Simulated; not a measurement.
# LuAs: a single-point run

Wanted: a converged single-point run for LuAs, and a check of what comes out. The structure is shown as the input types it.

Program: an electronic-structure code. Level of theory: density functional or hybrid calculation with the settings of its input, plane waves (as first typed). These are calculated values, not measurements.

5 further runs of the same task are left out: 1 for a known fault of the program, 4 that didn't finish.

## (1) The structure to begin with

Symmetry: Fm-3m, No. 225, cubic system. Conventional cell: a = 5.679 Å, b = 5.679 Å, c = 5.679 Å, α = 90.00°, β = 90.00°, γ = 90.00°. Lu (site symmetry m-3m) has 6 As at 2.84 Å as nearest neighbours. As (site symmetry m-3m) is surrounded by 6 Lu at 2.84 Å.

The input asks for a charge of -0.05 e on the cell.

Coordinates:

```cif
data_structure
_symmetry_space_group_name_H-M 'Fm-3m'
_symmetry_Int_Tables_number 225
_cell_length_a 5.6786
_cell_length_b 5.6786
_cell_length_c 5.6786
_cell_angle_alpha 90.000
_cell_angle_beta 90.000
_cell_angle_gamma 90.000
_cell_volume 183.11
loop_
_atom_site_label
_atom_site_type_symbol
_atom_site_symmetry_multiplicity
_atom_site_Wyckoff_symbol
_atom_site_fract_x
_atom_site_fract_y
_atom_site_fract_z
_atom_site_occupancy
Lu1 Lu 4 a 0.00000 0.00000 0.00000 1
As1 As 4 b 0.50000 0.00000 0.00000 1
```

## (2) Running it

File input.yaml:

```yaml
crystal:
  lattice:
    - [0.0, 2.83928503, 2.83928503]
    - [2.83928503, 0.0, 2.83928503]
    - [2.83928503, 2.83928503, 0.0]
  atoms:
    - { symbol: Lu, position: [0.0, 0.0, 0.0] }
    - { symbol: As, position: [0.5, 0.5, 0.5] }
kpoints:
  mp_grid: { grid: [6, 6, 6] }
hamiltonian:
  xc: r2scan
scf:
  occupations: { method: fermi_dirac, width: 0.02 }
  n_extra_bands: 4
  max_iter: 51
output:
  forces: true
  stress: true
  eigenvalues: true
total_charge: -0.05
```

Command:

```sh
> dft run input.yaml --threads 4 --pin off --max-ram 3686MiB --backend cpu --events-out ev --progress --plain --runs-dir out
```

Standard output:

```text
Warning: RAYON_NUM_THREADS=4 ignored (pool sized by the plan → 4); use --threads N
scf.n_extra_bands = 4 over 21 filled bands (N_el = 40.0): the run solves 25 bands
Engine: dft, x86_64-unknown-linux-gnu
Pseudopotentials: kind: paw
Pseudopotential: Lu, paw, valence charge 25, recommended cutoff 500 eV (meta_gga), Lu.paw
Pseudopotential: As, paw, valence charge 15, recommended cutoff 500 eV (meta_gga), As.paw
Functional definition: r2SCAN
  parameter k0 = 0.174
  parameter k1 = 0.065
  parameter a1 = 4.9479
  exchange = r2scan_x(k0 = k0, k1 = k1, a1 = a1)
  correlation = r2scan_c
Crystal: 2 atoms, lattice volume = 45.778 Å³
Basis set: ecut = 500 eV, 1211 PW (Γ), exchange–correlation on 120×120×120 points (64 copies of the dense FFT grid, shifted against one another)
Bands: 25, of which v1, the nominal top of the filled ones, is band 20 counted from 1 (19 counted from 0)
Symmetry: 48 space group operations
Space group: Fm-3m (ITA 225), of the structure as read, at distance tolerance 3.6e-5 Å
k-points: 16 of 216
Non-local potential: Lu, projectors of the file, l = 0: 3, l = 1: 2, l = 2: 2, l = 3: 3
Non-local potential: As, projectors of the file, l = 0: 2, l = 1: 2, l = 2: 3, l = 3: 1
PAW form: soft (Blöchl's): semilocal exchange-correlation on the pseudo side does not see the compensation charge
PAW frozen core: Lu, regenerated for the run's functional (the file was generated under x = pbe(κ = 0.804, μ = 0.2195149727645171), c = pbe(β = 0.06672455060314922))
PAW frozen core: As, regenerated for the run's functional (the file was generated under x = pbe(κ = 0.804, μ = 0.2195149727645171), c = pbe(β = 0.06672455060314922))
PAW one-centre angular grid: Lu, 974 points (default); XC on 160 Gauss nodes
PAW one-centre angular grid: As, 590 points (default); XC on 160 Gauss nodes
Initial density: superposition of atomic densities (neutral atoms scaled as one to the charged cell's electrons: chi_scale 0, normalization atom), corrected by the library's trained network
Initial wavefunctions: pseudopotential atomic-orbital guess
Functional: x = r2scan, c = r2scan; τ floored in thin density (d = 2e-4 eV/Å³)
SCF iter   1: F=—  HF=-19611.003458 eV  |F-HF|=—  |Δ(HF+E_count)|=         —  Δρ=6.87e-3  dr2=2.57e-2  dr2_τ=1.43e-2  ethr=1.77e-3  ⟨swp⟩=5.1  Hψ=1913  notcnv=0
preconditioner: auto → none  [insulator: Δε(μ)=0.373 eV  Ē_g=14.115 eV  σ=0.020 eV  W_gap=0.90  n_scr=14 (ndim 8)  ℏωp=29.1 eV  f_vac=0.000  D(μ)=0.25/eV (n_scr^D=0)  ε∞_Penn≈5.2]
SCF iter   2: F=—  HF=-19611.015267 eV  |F-HF|=—  |Δ(HF+E_count)|=   1.18e-2  Δρ=6.40e-3  dr2=1.03e-2  dr2_τ=1.43e-3  ethr=6.42e-5  ⟨swp⟩=3.9  Hψ=1316  notcnv=0  defer=14
SCF iter   3: F=—  HF=-19611.009212 eV  |F-HF|=—  |Δ(HF+E_count)|=   6.05e-3  Δρ=2.32e-3  dr2=9.77e-4  dr2_τ=2.49e-4  ethr=2.56e-5  ⟨swp⟩=3.8  Hψ=1009  notcnv=0  defer=14
SCF iter   4: F=—  HF=-19611.009126 eV  |F-HF|=—  |Δ(HF+E_count)|=   8.60e-5  Δρ=1.19e-3  dr2=2.35e-4  dr2_τ=2.46e-5  ethr=2.44e-6  ⟨swp⟩=2.6  Hψ=947  notcnv=0  defer=14
SCF iter   5: F=—  HF=-19611.009281 eV  |F-HF|=—  |Δ(HF+E_count)|=   1.55e-4  Δρ=2.88e-4  dr2=1.77e-5  dr2_τ=2.09e-6  ethr=5.86e-7  ⟨swp⟩=2.0  Hψ=702  notcnv=0  defer=14
SCF iter   6: F=—  HF=-19611.009293 eV  |F-HF|=—  |Δ(HF+E_count)|=   1.29e-5  Δρ=4.10e-5  dr2=3.97e-7  dr2_τ=4.13e-8  ethr=4.43e-8  ⟨swp⟩=2.1  Hψ=706  notcnv=0  defer=14
SCF iter   7: F=-19611.009294 eV  HF=-19611.009294 eV  |F-HF|=2.37e-8  |Δ(HF+E_count)|=   4.74e-7  Δρ=4.64e-6  dr2=5.88e-9  dr2_τ=1.03e-9  ethr=2.50e-10  ⟨swp⟩=11.9  Hψ=2470  notcnv=0
SCF 1 converged in 7 iterations: F = -19611.009294 eV  dr2 = 5.88e-9
SCF converged after 7 iterations
Free energy (F): -19611.009294 eV
Harris-Foulkes:  -19611.009294 eV  (|F-HF|=2.37e-8)
Internal energy: -19611.008933 eV  (E = F + TS)
E sigma→0 (E₀):  -19611.009113 eV
Entropy (-TS):   -0.000361 eV (-0.181 meV/atom)
Fermi energy:    13.534504 eV
--- Per-component energies (eV) ---
  E_band       = -203.336508
  E_kinetic    = 525.107698
  E_local      = -8218.162634  (includes V_loc(G=0)·N_el)
  E_nonlocal   = -100.772937
  E_hartree    = 3683.174023
  E_xc         = -291.241210
  E_vxc        = -379.541043  (∫ρ·V_xc dr)
  E_paw        = -9230.935207  (= ΣΔE_a)
  E_vpaw       = 583.520405  (= ΣTr[D̂ρ^β])
  E_aug_tail   = 0.000006  (compensation charges beyond the density's cutoff)
  E_vtau       = 20.165637  (kinetic-family band-sum trace: ∫τ·v_τ [+ j·A + Jᵃ·Aᵃ] dr)
  E_ewald      = -5977.398787
  E_core_change = -0.779885  (= ΣΔE_core)
  E_smearing   = -0.000361  (= −TS)
  E_closure    = 0.000000  (closes the sum)
  E_deformation_potential = -1.013760  (in the stress; not in F)
  Σ components = -19611.009294   (vs F -19611.009294, Δ=0.00e0)
--- Forces (eV/Å), atoms counted from 1 ---
  atom   1  Lu    -0.00000000     0.00000000    -0.00000000
  atom   2  As     0.00000000    -0.00000000    -0.00000000
  max |Σ_I F_I| component: 1.97e-30 eV/Å
--- Stress (GPa, compression-positive) ---
       -1.219317      -0.000000      -0.000000
        0.000000      -1.219317       0.000000
        0.000000       0.000000      -1.219317
  P = ⅓ Tr σ = -1.2193 GPa (-12.193 kbar)
--- Band table (eV; the first three rows and the last of 16) ---
  k-point 0: bands = ["-44.3802", "-21.7808", "-21.7808", "-21.7635", "-21.7635", "-21.7635", "-14.3779", "-14.3779", "-14.3779", "1.2993", "8.4139", "8.4139", "8.4139", "8.4625", "8.5044", "8.5044", "8.5044", "13.9140", "13.9140", "13.9140", "15.1623", "15.1623", "15.1623", "15.9992", "15.9992"]
  k-point 1: bands = ["-44.3792", "-21.7814", "-21.7814", "-21.7634", "-21.7632", "-21.7632", "-14.4128", "-14.3793", "-14.3793", "1.6458", "8.4040", "8.4289", "8.4289", "8.4673", "8.4962", "8.4962", "8.5048", "11.7725", "12.7109", "12.7109", "15.6682", "15.7048", "15.7048", "17.6670", "17.6670"]
  k-point 2: bands = ["-44.3773", "-21.7827", "-21.7827", "-21.7632", "-21.7626", "-21.7626", "-14.4816", "-14.3822", "-14.3822", "2.4913", "8.3703", "8.4647", "8.4647", "8.4771", "8.4824", "8.4824", "8.5056", "9.3886", "11.5498", "11.5498", "16.2926", "16.9101", "16.9102", "20.0545", "20.2692"]
  k-point 15: bands = ["-44.3752", "-21.7815", "-21.7801", "-21.7635", "-21.7620", "-21.7612", "-14.4739", "-14.4405", "-14.4234", "2.8627", "8.4374", "8.4489", "8.4723", "8.4829", "8.4856", "8.4929", "8.4978", "10.1165", "10.9167", "10.9760", "15.3119", "17.0806", "17.9358", "18.8577", "18.9179"]
```

Run time: 4.1 s. Hardware: 4 threads of an x86-64 CPU, shared host; peak memory 0.49 GiB.

## (3) Checking the result

The run converged and reported no error. Convergence says nothing about whether the input makes sense.

In the input, total_charge is -0.05. With this charge the calculation describes a differently charged system.

Run again and compare: delete total_charge (the default then holds).

## (4) A check with that setting changed

Level of this run: DFT, r2SCAN, plane waves, PAW.

Other changes include scf.max_iter, output requests.

input.yaml, as its differences from that of step 2:

```diff
@@ -15,3 +15,2 @@
   n_extra_bands: 4
-  max_iter: 51
 output:
@@ -20,2 +19,5 @@
   eigenvalues: true
-total_charge: -0.05
+  write_density: true
+  write_potential: true
+  elf: true
+  volumetric_format: npy
```

Command:

```sh
> dft run input.yaml --threads 4 --pin off --max-ram 3686MiB --backend cpu --events-out ev --progress --plain --runs-dir out
```

The main lines of its log:

```text
[...]
Basis set: ecut = 500 eV, 1211 PW (Γ), exchange–correlation on 120×120×120 points (64 copies of the dense FFT grid, shifted against one another)
[...]
k-points: 16 of 216
[...]
SCF iter   1: F=—  HF=-19611.685824 eV  |F-HF|=—  |Δ(HF+E_count)|=         —  Δρ=9.12e-3  dr2=4.00e-2  dr2_τ=1.77e-2  ethr=1.77e-3  ⟨swp⟩=5.1  Hψ=1856  notcnv=0
preconditioner: auto → none  [insulator: Δε(μ)=0.397 eV  Ē_g=13.886 eV  σ=0.020 eV  W_gap=1.00  n_scr=14 (ndim 8)  ℏωp=29.0 eV  f_vac=0.000  D(μ)=0.00/eV (n_scr^D=0)  ε∞_Penn≈5.4]
SCF iter   2: F=—  HF=-19611.697136 eV  |F-HF|=—  |Δ(HF+E_count)|=   1.13e-2  Δρ=6.86e-3  dr2=1.29e-2  dr2_τ=3.20e-3  ethr=1.00e-4  ⟨swp⟩=3.9  Hψ=1308  notcnv=0  defer=1
[...]
SCF iter   6: F=—  HF=-19611.684044 eV  |F-HF|=—  |Δ(HF+E_count)|=   2.40e-6  Δρ=2.37e-5  dr2=9.45e-8  dr2_τ=2.19e-8  ethr=2.50e-10  ⟨swp⟩=11.3  Hψ=3946  notcnv=0
SCF iter   7: F=-19611.684044 eV  HF=-19611.684044 eV  |F-HF|=5.85e-9  |Δ(HF+E_count)|=   1.09e-7  Δρ=4.57e-6  dr2=5.03e-9  dr2_τ=1.05e-9  ethr=2.36e-10  ⟨swp⟩=9.9  Hψ=2898  notcnv=0
[...]
SCF converged after 7 iterations
Free energy (F): -19611.684044 eV
[...]
E sigma→0 (E₀):  -19611.684043 eV
[...]
Fermi energy:    13.311083 eV
[...]
  P = ⅓ Tr σ = -0.0472 GPa (-0.472 kbar)
[...]
```

Run time: 4.3 s. Hardware: 4 threads of an x86-64 CPU, shared host; peak memory 0.48 GiB.

The maps below are laid out on this run's own conventional cell (a, b, c = 5.679, 5.679, 5.679 Å).

Density in a lattice plane of the grid's cell (edges 5.68 and 5.68 Å, at 0.000 of the third edge), which holds Lu and As.

Ten even steps from '0' (0.10 e/Å³) to '9' (47.34 e/Å³):
```
641000000012421000000014
110000000000000000000001
000000000000000000000000
000000000000000000000000
000000000000000000000000
000000000000000000000000
000000000000000000000000
000000000001110000000000
421000000014641000000012
741000000027972000000014
421000000014641000000012
000000000001110000000000
000000000000000000000000
000000000000000000000000
000000000000000000000000
000000000000000000000000
000000000000000000000000
110000000000000000000001
641000000012421000000014
972000000014741000000027
```
Columns run along the first of these edges and rows up along the second, over one cell in 24 and 20 even steps from the bottom left corner. Atoms in the plane (fractional): Lu at (0.00, 0.00), Lu at (0.50, 0.50), As at (0.00, 0.50), As at (0.50, 0.00).

ELF in the same plane.

Ten even steps from ' ' (0.06) to '@' (0.86):
```
@@@@@@##--..==##%%##==::..::==##%%##==..--##@@@@
@@@@%%++..  --##%%##**++==++**##%%##--  ..++%%@@
**++--..    --**%%%%##########%%%%**--    ..--++
..          ::==**##%%%%%%%%%%##**==::          
====----::::..::::----======----::::..::::----==
%%%%%%##**==::          ..          ::==**##%%%%
######%%%%**--    ..--++**++--..    --**%%%%####
==++**##%%##--  ..++%%@@@@@@%%++..  --##%%##**++
..::==##%%##==..--##@@@@@@@@@@##--..==##%%##==::
::..--**%%##==..==%%@@@@%%@@@@%%==..==##%%**--..
..::==##%%##==..--##@@@@@@@@@@##--..==##%%##==::
==++**##%%##--  ..++%%@@@@@@%%++..  --##%%##**++
######%%%%**--    ..--++**++--..    --**%%%%####
%%%%%%##**==::          ..          ::==**##%%%%
====----::::..::::----======----::::..::::----==
..          ::==**##%%%%%%%%%%##**==::          
**++--..    --**%%%%##########%%%%**--    ..--++
@@@@%%++..  --##%%##**++==++**##%%##--  ..++%%@@
@@@@@@##--..==##%%##==::..::==##%%##==..--##@@@@
%%@@@@%%==..==##%%**--..::..--**%%##==..==%%@@@@
```
Columns run along the first of these edges and rows up along the second, over one cell in 24 and 20 even steps from the bottom left corner. Atoms in the plane (fractional): Lu at (0.00, 0.00), Lu at (0.50, 0.50), As at (0.00, 0.50), As at (0.50, 0.00).

Both are smooth fields of the valence electrons: close to the nuclei they are not physical.

Maxima of ELF outside the ion cores: 0.73 beside As, off the lines to its neighbours, 1.2 Å from As; 0.72 on the As–Lu line, 1.1 Å from As.

| run | ending | energy change | pressure (GPa) | gap (eV) | force (eV/Å) | cycles | time |
| --- | --- | --- | --- | --- | --- | --- | --- |
| first try | converged | not comparable | -1.2 | 0.00 | 0.00 | 7 | 4.1 s |
| second try | converged | - | 0.0 | 0.00 | 0.00 | 7 | 4.3 s |

## (5) Outcome

| quantity | value |
| --- | --- |
| first try | converged, 7 SCF cycles |
| fault in the input | wrong charge |
| second try | converged, 7 SCF cycles |
| energy (zero set by the potentials) | -19611.6840 eV |
| pressure | -0.05 GPa |
| gap on the mesh | none (metal on this mesh) |
| largest force | 0.000 eV/Å |

**Reading.** Both runs converge, but their results differ; on mending, the pressure goes from -1.2 to 0.0 GPa. Only the second answers the question as it was meant.
